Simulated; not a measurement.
# Ta3N: the cost of one run

Method: DFT PBE, scalar-relativistic, plane waves, PAW.

3 further runs of the same task are left out: 1 that didn't finish, 2 set aside as unsound or not needed.

**1. The system as given**

The structure is cubic, space group Fm-3m (No. 225). The conventional cell has a = 4.220 Å, b = 4.220 Å, c = 4.220 Å, α = 90.00°, β = 90.00°, γ = 90.00°. Ta (site symmetry m-3m) has 12 Ta at 2.98 Å as nearest neighbours.

Structure file:

```cif
data_structure
_symmetry_space_group_name_H-M 'Fm-3m'
_symmetry_Int_Tables_number 225
_cell_length_a 4.2200
_cell_length_b 4.2200
_cell_length_c 4.2200
_cell_angle_alpha 90.000
_cell_angle_beta 90.000
_cell_angle_gamma 90.000
_cell_volume 75.15
loop_
_atom_site_label
_atom_site_type_symbol
_atom_site_symmetry_multiplicity
_atom_site_Wyckoff_symbol
_atom_site_fract_x
_atom_site_fract_y
_atom_site_fract_z
_atom_site_occupancy
Ta1 Ta 4 a 0.00000 0.00000 0.00000 1
```

Source of the structure: the Crystallography Open Database.

**6. Plan of the scan**

Atoms count from 1 in the order of the input.

N is moved over the surface cell; relaxed at each place: the height of the adsorbate's atoms; substrate rigid; the origin of the map has the adsorbate above Ta3.

- position of N4 along the first surface vector, from above Ta3: 6 values from 0.000 to 0.833, periodic
- position of N4 along the second surface vector, from above Ta3: 6 values from 0.000 to 0.833, periodic

Relaxed at each point: the height of the adsorbate's atoms; substrate rigid. Points are written as (first, second).

The two vectors of the plane (Å): (2.986, 0.000, 0.000); (-1.493, 2.586, 0.000).

(The set-up runs are not shown.)

**7. Grid point (0/6, 0/6) of the map's two axes**

Input file input.yaml:

```yaml
crystal:
  lattice:
    - [2.9861803522, 0.0, 0.0]
    - [-1.4930901761, 2.5861080453, 0.0]
    - [0.0, 0.0, 20.3075821221]
  atoms:
    - { symbol: Ta, position: [0.6666666667, 0.3333333333, 0.1969707657] }
    - { symbol: Ta, position: [0.3333333333, 0.6666666667, 0.3153261448] }
    - { symbol: Ta, position: [0.0, 0.0, 0.4337090486] }
    - { symbol: "N", position: [0.0, 0.0, 0.5528763619] }
basis:
  ecutwfc: 420
kpoints:
  mp_grid: { grid: [9, 9, 1] }
hamiltonian:
  xc: pbe
  pseudopotentials: { kind: paw, paw: { folder: soft_1 } }
scf:
  occupations: { method: gaussian, width: 0.1 }
output:
  forces: true
  eigenvalues: true
relax:
  adjacent_minimum: "off"
  f_tol: 0.025
  max_steps: 16
  constraints: [{ sites: [0, 1, 2] }, { sites: [3], fix: xy }]
efield:
  axis: 3
  dipole_correction: true
  ramp_width: 0.04
```

Run with:

```bash
$ dft run input.yaml --threads 1 --pin off --max-ram 3072MiB --backend cpu --events-out ev --progress --plain --runs-dir out
```

**Question.** How long does this run take on 1 thread of Arm Neoverse V1, shared host, and how much memory does it need?

About 47 s, with a peak of 0.35 GiB.
